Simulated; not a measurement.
# BaCd2: a trial structure relaxed

Where does BaCd2 go from the start given, Cr2B type (I4/mcm, No. 140)?

Method: DFT PBE, scalar-relativistic, plane waves, PAW.

## 1. The starting structure

The structure is tetragonal, space group I4/mcm (No. 140). The conventional cell has a = 7.748 Å, b = 7.748 Å, c = 6.449 Å, α = 90.00°, β = 90.00°, γ = 90.00°. Around Ba (site symmetry 422) lie 2 Ba at 3.22 Å and 8 Cd at 3.31 Å. Cd (site symmetry m2m) is surrounded by 4 Ba at 3.31 Å and 3 Cd at 3.66 to 3.70 Å.

Structure file:

```cif
data_structure
_symmetry_space_group_name_H-M 'P 1'
_symmetry_Int_Tables_number 1
_cell_length_a 6.3570
_cell_length_b 6.3570
_cell_length_c 6.3570
_cell_angle_alpha 104.910
_cell_angle_beta 104.910
_cell_angle_gamma 119.038
_cell_volume 193.56
loop_
_atom_site_label
_atom_site_type_symbol
_atom_site_fract_x
_atom_site_fract_y
_atom_site_fract_z
_atom_site_occupancy
Ba1 Ba 0.25000 0.25000 0.00000 1
Ba2 Ba 0.75000 0.75000 0.00000 1
Cd1 Cd 0.66700 0.16700 0.83400 1
Cd2 Cd 0.16700 0.33300 0.50000 1
Cd3 Cd 0.33300 0.83300 0.16600 1
Cd4 Cd 0.83300 0.66700 0.50000 1
```

## 2. Quick check of gap, pressure and forces

The input, input.yaml:

```yaml
crystal:
  lattice:
    - [-3.8738583477, 3.8738583477, 3.2246041714]
    - [3.8738583477, -3.8738583477, 3.2246041714]
    - [3.8738583477, 3.8738583477, -3.2246041714]
  atoms:
    - { symbol: Ba, position: [0.25, 0.25, 0.0] }
    - { symbol: Ba, position: [0.75, 0.75, 0.0] }
    - { symbol: Cd, position: [0.667, 0.167, 0.834] }
    - { symbol: Cd, position: [0.167, 0.333, 0.5] }
    - { symbol: Cd, position: [0.333, 0.833, 0.166] }
    - { symbol: Cd, position: [0.833, 0.667, 0.5] }
basis:
  ecutwfc: 420
kpoints:
  mp_grid: { grid: [4, 4, 4] }
hamiltonian:
  xc: pbe
scf:
  occupations: { method: gaussian, width: 0.1 }
  lower_state_search: "off"
output:
  forces: true
  stress: true
  eigenvalues: true
```

Launch:

```console
dft run input.yaml --threads 1 --pin off --max-ram 2560MiB --backend cpu --events-out ev --progress --plain --runs-dir out
```

Standard output, shortened:

```text
[...]
SCF converged after 7 iterations
Free energy (F): -44915.637515 eV
[...]
E sigma→0 (E₀):  -44915.628945 eV
Entropy (-TS):   -0.017139 eV (-2.856 meV/atom)
Fermi energy:    10.233220 eV
[...]
--- Forces (eV/Å), atoms counted from 1 ---
  atom   1  Ba    -0.00000000     0.00000000     0.00000000
  atom   2  Ba     0.00000000    -0.00000000     0.00000000
  atom   3  Cd    -0.40363748    -0.40363748     0.00000000
  atom   4  Cd     0.40363748    -0.40363748     0.00000000
  atom   5  Cd     0.40363748     0.40363748     0.00000000
  atom   6  Cd    -0.40363748     0.40363748     0.00000000
[...]
--- Stress (GPa, compression-positive) ---
        3.595068      -0.000000       0.000000
       -0.000000       3.595068       0.000000
       -0.000000      -0.000000       6.524057
  P = ⅓ Tr σ = 4.5714 GPa (45.714 kbar)
--- Band table (eV; the first three rows and the last of 13) ---
[...]
```

It took 8.3 s on 1 thread of Arm Neoverse V2, shared host; peak memory 0.47 GiB.

From the probe: pressure 4.6 GPa, largest force 0.57 eV/Å, gap on this mesh none (metal). Stress or forces are large, so a loose relaxation on a coarse mesh comes first.

## 3. A loose first relaxation

Changes to input.yaml since step 2:

```diff
@@ -25 +25,6 @@
   eigenvalues: true
+relax:
+  adjacent_minimum: "off"
+  f_tol: 0.04
+  max_steps: 70
+  cell: { stress_tol: 0.4 }
```

Launch:

```console
dft run input.yaml --threads 1 --pin off --max-ram 2560MiB --backend cpu --events-out ev --progress --plain --runs-dir out
```

Standard output:

```text
Warning: RAYON_NUM_THREADS=1 ignored (pool sized by the plan → 1); use --threads N
Engine: dft, aarch64-unknown-linux-gnu
Pseudopotentials: kind: paw
Pseudopotential: Ba, paw, valence charge 10, recommended cutoff 420 eV (normal), Ba.paw
Pseudopotential: Cd, paw, valence charge 20, recommended cutoff 420 eV (normal), Cd.paw
Functional definition: PBE
  parameter kappa = 0.804
  parameter beta = 0.06672455060314922
  exchange = pbe_x(kappa = kappa, mu = beta*pi^2/3)
  correlation = pbe_c(beta = beta)
Crystal: 6 atoms, lattice volume = 193.564 Å³
Basis set: ecut = 420 eV, 3759 PW (Γ), exchange–correlation on 90×90×90 points (8 copies of the dense FFT grid, shifted against one another)
Bands: 60, of which v1, the nominal top of the filled ones, is band 50 counted from 1 (49 counted from 0)
Symmetry: 16 space group operations
Space group: I4/mcm (ITA 140), of the structure as read, at distance tolerance 5.8e-5 Å
k-points: 13 of 64
Non-local potential: Ba, projectors of the file, l = 0: 3, l = 1: 2, l = 2: 2, l = 3: 2
Non-local potential: Cd, projectors of the file, l = 0: 3, l = 1: 2, l = 2: 2, l = 3: 1
PAW form: soft (Blöchl's): semilocal exchange-correlation on the pseudo side does not see the compensation charge
PAW one-centre angular grid: Ba, 194 points (default); XC on 64 Gauss nodes
PAW one-centre angular grid: Cd, 590 points (default); XC on 64 Gauss nodes
Initial density: superposition of atomic densities (neutral atoms: chi_scale 0, normalization atom), corrected by the library's trained network
Initial wavefunctions: pseudopotential atomic-orbital guess
Functional: x = pbe(κ = 0.804, μ = 0.2195149727645171), c = pbe(β = 0.06672455060314922)
SCF iter   1: F=—  HF=-44915.639681 eV  |F-HF|=—  |Δ(HF+E_count)|=         —  Δρ=2.08e-3  dr2=8.33e-3  ethr=1.77e-3  ⟨swp⟩=9.8  Hψ=3759  notcnv=0  defer=1
preconditioner: auto → Kerker (q_TF=auto, 2.444 Å⁻¹)  [metal: Δε(μ)=0.081 eV  Ē_g=10.533 eV  σ=0.100 eV  W_gap=0.43  n_scr=46 (ndim 8)  ℏωp=21.4 eV  f_vac=0.000  D(μ)=3.36/eV (n_scr^D=16)]
SCF iter   2: F=—  HF=-44915.637810 eV  |F-HF|=—  |Δ(HF+E_count)|=   1.87e-3  Δρ=1.22e-3  dr2=3.74e-3  ethr=8.33e-6  ⟨swp⟩=3.2  Hψ=1567  notcnv=0  defer=1
SCF iter   3: F=—  HF=-44915.637617 eV  |F-HF|=—  |Δ(HF+E_count)|=   1.94e-4  Δρ=3.77e-4  dr2=4.75e-4  ethr=3.74e-6  ⟨swp⟩=2.4  Hψ=1252  notcnv=0  defer=1
SCF iter   4: F=—  HF=-44915.637550 eV  |F-HF|=—  |Δ(HF+E_count)|=   6.68e-5  Δρ=1.33e-4  dr2=6.40e-5  ethr=4.75e-7  ⟨swp⟩=2.0  Hψ=1391  notcnv=0  defer=1
SCF iter   5: F=—  HF=-44915.637513 eV  |F-HF|=—  |Δ(HF+E_count)|=   3.64e-5  Δρ=4.36e-5  dr2=9.48e-6  ethr=6.40e-8  ⟨swp⟩=2.6  Hψ=1350  notcnv=0  defer=1
SCF iter   6: F=—  HF=-44915.637514 eV  |F-HF|=—  |Δ(HF+E_count)|=   7.05e-7  Δρ=1.70e-5  dr2=6.22e-7  ethr=9.48e-9  ⟨swp⟩=2.4  Hψ=1341  notcnv=0  defer=1
SCF iter   7: F=-44915.637515 eV  HF=-44915.637515 eV  |F-HF|=8.60e-9  |Δ(HF+E_count)|=   3.74e-7  Δρ=4.34e-6  dr2=6.72e-8  ethr=1.00e-10  ⟨swp⟩=11.4  Hψ=3879  notcnv=0
SCF 1 converged in 7 iterations: F = -44915.637515 eV  dr2 = 6.72e-8
relax step   1: F+E_penalty+E_count = -44915.63751452 eV  Δ(F+E_penalty+E_count) = +0.000e0 eV  max|allowed force component| = 4.036e-1 eV/Å  Δτ_max = 0.0000 Å  P = +4.571 GPa  Ω = 193.564 Å³  (7 SCF iters, dr2 threshold 1.00e-7 eV, accepted)
[... from here on, the SCF cycles and remarks between the steps are left out ...]
relax step   2: F+E_penalty+E_count = -44916.26282638 eV  Δ(F+E_penalty+E_count) = -6.253e-1 eV  max|allowed force component| = 2.922e-1 eV/Å  Δτ_max = 0.1040 Å  P = +1.902 GPa  Ω = 211.321 Å³  energy of the carried Pulay correction = -3.087e-3 eV  (8 SCF iters, dr2 threshold 6.00e-7 eV, accepted)
relax step   3: F+E_penalty+E_count = -44916.69224838 eV  Δ(F+E_penalty+E_count) = -4.294e-1 eV  max|allowed force component| = 2.204e-1 eV/Å  Δτ_max = 0.1572 Å  P = +0.664 GPa  Ω = 219.926 Å³  energy of the carried Pulay correction = -4.487e-3 eV  (8 SCF iters, dr2 threshold 6.00e-7 eV, accepted)
relax step   4: F+E_penalty+E_count = -44916.97639998 eV  Δ(F+E_penalty+E_count) = -2.842e-1 eV  max|allowed force component| = 1.091e-1 eV/Å  Δτ_max = 0.1794 Å  P = +0.324 GPa  Ω = 222.087 Å³  energy of the carried Pulay correction = -4.830e-3 eV  (8 SCF iters, dr2 threshold 6.00e-7 eV, accepted)
relax step   5: F+E_penalty+E_count = -44917.07021671 eV  Δ(F+E_penalty+E_count) = -9.382e-2 eV  max|allowed force component| = 1.281e-2 eV/Å  Δτ_max = 0.0449 Å  P = -0.125 GPa  Ω = 225.544 Å³  energy of the carried Pulay correction = -5.371e-3 eV  (8 SCF iters, dr2 threshold 6.00e-7 eV, accepted)
relax step   6: F+E_penalty+E_count = -44917.07425885 eV  Δ(F+E_penalty+E_count) = -4.042e-3 eV  max|allowed force component| = 6.616e-2 eV/Å  Δτ_max = 0.0023 Å  P = -0.319 GPa  Ω = 225.025 Å³  energy of the carried Pulay correction = -5.290e-3 eV  (6 SCF iters, dr2 threshold 4.38e-7 eV, accepted)
relax step   7: F+E_penalty+E_count = -44917.08154368 eV  Δ(F+E_penalty+E_count) = -7.285e-3 eV  max|allowed force component| = 2.348e-2 eV/Å  Δτ_max = 0.0206 Å  P = -0.137 GPa  Ω = 223.971 Å³  energy of the carried Pulay correction = -5.126e-3 eV  (6 SCF iters, dr2 threshold 6.00e-7 eV, accepted)
relax step   8: F+E_penalty+E_count = -44917.17055432 eV  Δ(F+E_penalty+E_count) = -8.901e-2 eV  max|allowed force component| = 2.329e-2 eV/Å  Δτ_max = 0.0000 Å  P = +0.566 GPa  Ω = 223.971 Å³  stress off target by 1.77e0 GPa  SCF on the basis re-selected at this cell (its energy is not comparable with the rows above)  (6 SCF iters)
relax step   9: F+E_penalty+E_count = -44917.22703458 eV  Δ(F+E_penalty+E_count) = -5.648e-2 eV  max|allowed force component| = 1.935e-3 eV/Å  Δτ_max = 0.0099 Å  P = +0.504 GPa  Ω = 225.806 Å³  energy of the carried Pulay correction = -2.781e-4 eV  (6 SCF iters, dr2 threshold 6.00e-7 eV, accepted)
relax step  10: F+E_penalty+E_count = -44917.28701927 eV  Δ(F+E_penalty+E_count) = -5.998e-2 eV  max|allowed force component| = 3.779e-3 eV/Å  Δτ_max = 0.0205 Å  P = +0.204 GPa  Ω = 230.494 Å³  energy of the carried Pulay correction = -1.000e-3 eV  (7 SCF iters, dr2 threshold 6.00e-7 eV, accepted)
relax step  11: F+E_penalty+E_count = -44917.32933186 eV  Δ(F+E_penalty+E_count) = -4.231e-2 eV  max|allowed force component| = 2.980e-3 eV/Å  Δτ_max = 0.0250 Å  P = +0.031 GPa  Ω = 233.205 Å³  energy of the carried Pulay correction = -1.403e-3 eV  (8 SCF iters, dr2 threshold 6.00e-7 eV, accepted)
relax step  12: F+E_penalty+E_count = -44917.36079052 eV  Δ(F+E_penalty+E_count) = -3.146e-2 eV  max|allowed force component| = 8.575e-3 eV/Å  Δτ_max = 0.0328 Å  P = +0.018 GPa  Ω = 231.934 Å³  energy of the carried Pulay correction = -1.176e-3 eV  (8 SCF iters, dr2 threshold 5.86e-7 eV, accepted)
relax step  13: F+E_penalty+E_count = -44917.39848381 eV  Δ(F+E_penalty+E_count) = -3.769e-2 eV  max|allowed force component| = 5.052e-4 eV/Å  Δτ_max = 0.0307 Å  P = -0.054 GPa  Ω = 228.610 Å³  energy of the carried Pulay correction = -6.233e-4 eV  (8 SCF iters, dr2 threshold 4.03e-7 eV, accepted)
relax step  14: F+E_penalty+E_count = -44917.41773810 eV  Δ(F+E_penalty+E_count) = -1.925e-2 eV  max|allowed force component| = 2.583e-2 eV/Å  Δτ_max = 0.0303 Å  P = -0.339 GPa  Ω = 225.110 Å³  energy of the carried Pulay correction = -3.819e-5 eV  (9 SCF iters, accepted)
relax step  15: F+E_penalty+E_count = -44917.42124537 eV  Δ(F+E_penalty+E_count) = -3.507e-3 eV  max|allowed force component| = 1.849e-3 eV/Å  Δτ_max = 0.0149 Å  P = +0.223 GPa  Ω = 220.020 Å³  energy of the carried Pulay correction = +7.772e-4 eV  (7 SCF iters, dr2 threshold 6.00e-7 eV, accepted)
relax step  16: F+E_penalty+E_count = -44917.49984794 eV  Δ(F+E_penalty+E_count) = -7.860e-2 eV  max|allowed force component| = 1.388e-3 eV/Å  Δτ_max = 0.0000 Å  P = +0.851 GPa  Ω = 220.020 Å³  stress off target by 2.08e0 GPa  SCF on the basis re-selected at this cell (its energy is not comparable with the rows above)  (6 SCF iters)
relax step  17: F+E_penalty+E_count = -44917.57800269 eV  Δ(F+E_penalty+E_count) = -7.815e-2 eV  max|allowed force component| = 3.018e-2 eV/Å  Δτ_max = 0.0457 Å  P = +0.554 GPa  Ω = 221.161 Å³  energy of the carried Pulay correction = -1.942e-4 eV  (7 SCF iters, dr2 threshold 6.00e-7 eV, accepted)
relax step  18: F+E_penalty+E_count = -44917.64710996 eV  Δ(F+E_penalty+E_count) = -6.911e-2 eV  max|allowed force component| = 7.166e-2 eV/Å  Δτ_max = 0.0059 Å  P = +0.492 GPa  Ω = 220.544 Å³  energy of the carried Pulay correction = -1.023e-4 eV  (7 SCF iters, dr2 threshold 6.00e-7 eV, accepted)
relax step  19: F+E_penalty+E_count = -44917.72515760 eV  Δ(F+E_penalty+E_count) = -7.805e-2 eV  max|allowed force component| = 5.814e-2 eV/Å  Δτ_max = 0.0474 Å  P = +0.496 GPa  Ω = 217.960 Å³  energy of the carried Pulay correction = +3.128e-4 eV  (8 SCF iters, dr2 threshold 6.00e-7 eV, accepted)
relax step  20: F+E_penalty+E_count = -44917.79782223 eV  Δ(F+E_penalty+E_count) = -7.266e-2 eV  max|allowed force component| = 9.292e-3 eV/Å  Δτ_max = 0.0600 Å  P = +0.148 GPa  Ω = 218.276 Å³  energy of the carried Pulay correction = +2.523e-4 eV  (7 SCF iters, dr2 threshold 6.00e-7 eV, accepted)
relax step  21: F+E_penalty+E_count = -44917.86145447 eV  Δ(F+E_penalty+E_count) = -6.363e-2 eV  max|allowed force component| = 3.201e-2 eV/Å  Δτ_max = 0.0385 Å  P = +0.302 GPa  Ω = 212.549 Å³  energy of the carried Pulay correction = +1.200e-3 eV  (7 SCF iters, dr2 threshold 6.00e-7 eV, accepted)
relax step  22: F+E_penalty+E_count = -44917.87790788 eV  Δ(F+E_penalty+E_count) = -1.645e-2 eV  max|allowed force component| = 1.711e-2 eV/Å  Δτ_max = 0.0551 Å  P = -0.047 GPa  Ω = 210.728 Å³  energy of the carried Pulay correction = +1.501e-3 eV  (7 SCF iters, dr2 threshold 6.00e-7 eV, accepted)
relax step  23: F+E_penalty+E_count = -44917.91746976 eV  Δ(F+E_penalty+E_count) = -3.956e-2 eV  max|allowed force component| = 1.739e-2 eV/Å  Δτ_max = 0.0000 Å  P = +0.318 GPa  Ω = 210.728 Å³  stress off target by 1.04e0 GPa  SCF on the basis re-selected at this cell (its energy is not comparable with the rows above)  (6 SCF iters)
relax step  24: F+E_penalty+E_count = -44917.96186015 eV  Δ(F+E_penalty+E_count) = -4.439e-2 eV  max|allowed force component| = 2.438e-2 eV/Å  Δτ_max = 0.0233 Å  P = +0.126 GPa  Ω = 208.179 Å³  energy of the carried Pulay correction = +3.769e-4 eV  (7 SCF iters, dr2 threshold 6.00e-7 eV, accepted)
relax step  25: F+E_penalty+E_count = -44917.96434540 eV  Δ(F+E_penalty+E_count) = -2.485e-3 eV  max|allowed force component| = 4.922e-4 eV/Å  Δτ_max = 0.0254 Å  P = +0.573 GPa  Ω = 202.820 Å³  energy of the carried Pulay correction = +1.238e-3 eV  (6 SCF iters, dr2 threshold 6.00e-7 eV, accepted)
relax step  26: F+E_penalty+E_count = -44917.97846321 eV  Δ(F+E_penalty+E_count) = -1.412e-2 eV  max|allowed force component| = 1.176e-2 eV/Å  Δτ_max = 0.0256 Å  P = -0.130 GPa  Ω = 209.212 Å³  energy of the carried Pulay correction = +1.678e-4 eV  (7 SCF iters, dr2 threshold 6.00e-7 eV, accepted)
relax step  27: F+E_penalty+E_count = -44917.97812155 eV  Δ(F+E_penalty+E_count) = +3.417e-4 eV  max|allowed force component| = 1.181e-2 eV/Å  Δτ_max = 0.0000 Å  P = -0.132 GPa  Ω = 209.212 Å³  stress off target by 1.50e-1 GPa  SCF on the basis re-selected at this cell (its energy is not comparable with the rows above)  (4 SCF iters)
basis re-selected at this cell: Δ(F+E_penalty+E_count) = +3.417e-4 eV, ΔP = -0.002 GPa vs the last step (what re-selecting the basis moved, of the pressure what is left beyond the Pulay correction that the steps carried, after the strain that the cell walked since its last selection, with what the two solves' SCF thresholds leave and, on support functions, any second-order correction that the steps lacked; it is no measure of the basis error at this ecutwfc). The dense FFT grid was sized anew with the basis: this SCF ran on 50×50×50 points, the steps before it on 48×48×48, so part of this shift can come from that change (see relax.cell in the input reference). This SCF's stress stands 1.50e-1 GPa from its target on what of the cell is left free (relax.cell.stress_tol is 4.00e-1 GPa) and its largest allowed force component is 1.18e-2 eV/Å (relax.f_tol is 4.00e-2 eV/Å): within both
SCF converged after 4 iterations
Free energy (F): -44917.978122 eV
Harris-Foulkes:  -44917.978122 eV  (|F-HF|=2.18e-10)
Internal energy: -44917.958489 eV  (E = F + TS)
E sigma→0 (E₀):  -44917.968306 eV
Entropy (-TS):   -0.019632 eV (-3.272 meV/atom)
Fermi energy:    9.292955 eV
--- Per-component energies (eV) ---
  E_band       = -2074.549740
  E_kinetic    = 2353.268313
  E_local      = -18365.881613  (includes V_loc(G=0)·N_el)
  E_nonlocal   = 240.325915
  E_hartree    = 8539.092361
  E_xc         = -1042.609329
  E_vxc        = -1157.107585  (∫ρ·V_xc dr)
  E_paw        = -26778.691389  (= ΣΔE_a)
  E_vpaw       = -2223.342907  (= ΣTr[D̂ρ^β])
  E_aug_tail   = 0.000048  (compensation charges beyond the density's cutoff)
  E_ewald      = -9863.462795
  E_smearing   = -0.019632  (= −TS)
  E_closure    = 0.000000  (closes the sum)
  Σ components = -44917.978122   (vs F -44917.978122, Δ=0.00e0)
--- Forces (eV/Å), atoms counted from 1 ---
  atom   1  Ba     0.00000000    -0.00000000    -0.00000000
  atom   2  Ba    -0.00000000     0.00000000     0.00000000
  atom   3  Cd     0.01181031     0.01181031    -0.00000000
  atom   4  Cd    -0.01181031     0.01181031     0.00000000
  atom   5  Cd    -0.01181031    -0.01181031     0.00000000
  atom   6  Cd     0.01181031    -0.01181031    -0.00000000
  max |Σ_I F_I| component: 6.94e-18 eV/Å
--- Stress (GPa, compression-positive) ---
       -0.149656      -0.000000       0.000000
       -0.000000      -0.149656      -0.000000
        0.000000      -0.000000      -0.095382
  P = ⅓ Tr σ = -0.1316 GPa (-1.316 kbar)
--- Band table (eV; the first three rows and the last of 13) ---
  k-point 0: bands = ["-93.4126", "-93.4104", "-93.4097", "-93.4097", "-54.4762", "-54.4652", "-54.4632", "-54.4621", "-54.4621", "-54.4599", "-54.4593", "-54.4593", "-54.4570", "-54.4462", "-54.4343", "-54.4343", "-19.3552", "-19.2927", "-4.7721", "-4.7721", "-4.5344", "-4.4306", "-4.3810", "-4.3810", "0.0674", "0.3122", "0.3122", "0.3796", "0.4443", "0.4593", "0.5236", "0.5822", "0.6022", "0.6022", "0.7984", "0.8840", "0.8840", "0.8886", "0.9550", "1.0389", "1.0389", "1.0427", "1.0427", "1.1970", "2.9905", "7.3035", "7.3035", "7.3179", "8.9574", "9.0009", "9.1412", "9.2931", "9.5907", "11.7380", "11.7380", "12.3561", "12.3561", "12.3582", "12.8680", "12.8680"]
[... 3 lines left out ...]
--- Relaxed structure (23 steps of the walk, 23 accepted, 4 SCFs on fresh bases) ---
  F+E_penalty+E_count = -44917.97812155 eV   max|allowed force component| = 1.181e-2 eV/Å   (the final SCF, on the basis selected at the relaxed cell)
  cell:  # Å, volume = 209.2123 Å³
    - [-2.9520740039506994, 2.9520740039506994, 6.001678432407952]
    - [2.9520740039506994, -2.9520740039506994, 6.001678432407952]
    - [2.9520740039506994, 2.9520740039506994, -6.001678432407952]
  atoms:
    - { symbol: Ba, position: [0.25, 0.25, -2.3416339376084335e-18] }
    - { symbol: Ba, position: [0.7499999999999999, 0.7499999999999999, -2.3416339376084335e-18] }
    - { symbol: Cd, position: [0.6720402222473036, 0.17204022224730323, 0.8440804444946068] }
    - { symbol: Cd, position: [0.17204022224730325, 0.3279597777526968, 0.5] }
    - { symbol: Cd, position: [0.3279597777526968, 0.8279597777526967, 0.15591955550539346] }
    - { symbol: Cd, position: [0.8279597777526967, 0.6720402222473033, 0.5] }
```

It took 5 min on 1 thread of Arm Neoverse V2, shared host; peak memory 0.54 GiB.

The steps of the relaxation:

```
step  energy from step 1 (eV/cell)  largest force component (eV/Å)  pressure (GPa)  volume (Å³)
   1                        0.0000                          0.4036            4.57       193.56
   2                       -0.6253                          0.2922            1.90       211.32
   3                       -1.0547                          0.2204            0.66       219.93
   4                       -1.3389                          0.1091            0.32       222.09
   5                       -1.4327                          0.0128           -0.13       225.54
   6                       -1.4367                          0.0662           -0.32       225.02
   7                       -1.4440                          0.0235           -0.14       223.97
   8                       -1.5330                          0.0233            0.57       223.97
   9                       -1.5895                          0.0019            0.50       225.81
  10                       -1.6495                          0.0038            0.20       230.49
  11                       -1.6918                          0.0030            0.03       233.20
  12                       -1.7233                          0.0086            0.02       231.93
  13                       -1.7610                          0.0005           -0.05       228.61
  14                       -1.7802                          0.0258           -0.34       225.11
  15                       -1.7837                          0.0018            0.22       220.02
  16                       -1.8623                          0.0014            0.85       220.02
  17                       -1.9405                          0.0302            0.55       221.16
  18                       -2.0096                          0.0717            0.49       220.54
  19                       -2.0876                          0.0581            0.50       217.96
  20                       -2.1603                          0.0093            0.15       218.28
  21                       -2.2239                          0.0320            0.30       212.55
  22                       -2.2404                          0.0171           -0.05       210.73
  23                       -2.2800                          0.0174            0.32       210.73
  24                       -2.3243                          0.0244            0.13       208.18
  25                       -2.3268                          0.0005            0.57       202.82
  26                       -2.3409                          0.0118           -0.13       209.21
  27                       -2.3406                          0.0118           -0.13       209.21
```

Step 1 is the start. Steps 8, 16, 23, 27 each repeat the geometry before them on a plane-wave basis chosen anew, so the energy can jump there without any move.

Lengths and angles in the start's conventional setting:

|  | before | after | change |
| --- | --- | --- | --- |
| a (Å) | 7.748 | 5.904 | -23.8 % |
| b (Å) | 7.748 | 5.904 | -23.8 % |
| c (Å) | 6.449 | 12.003 | +86.1 % |
| volume (Å³/atom) | 32.26 | 34.87 | +8.1 % |
| shortest distance (Å) | 3.225 | 2.873 | -10.9 % |
| space group (0.01 Å) | I4/mcm | I4/mcm | same |

The run keeps the 16 symmetry operations of the start, so it could not have lowered the symmetry.

[end of part 1 of 2]
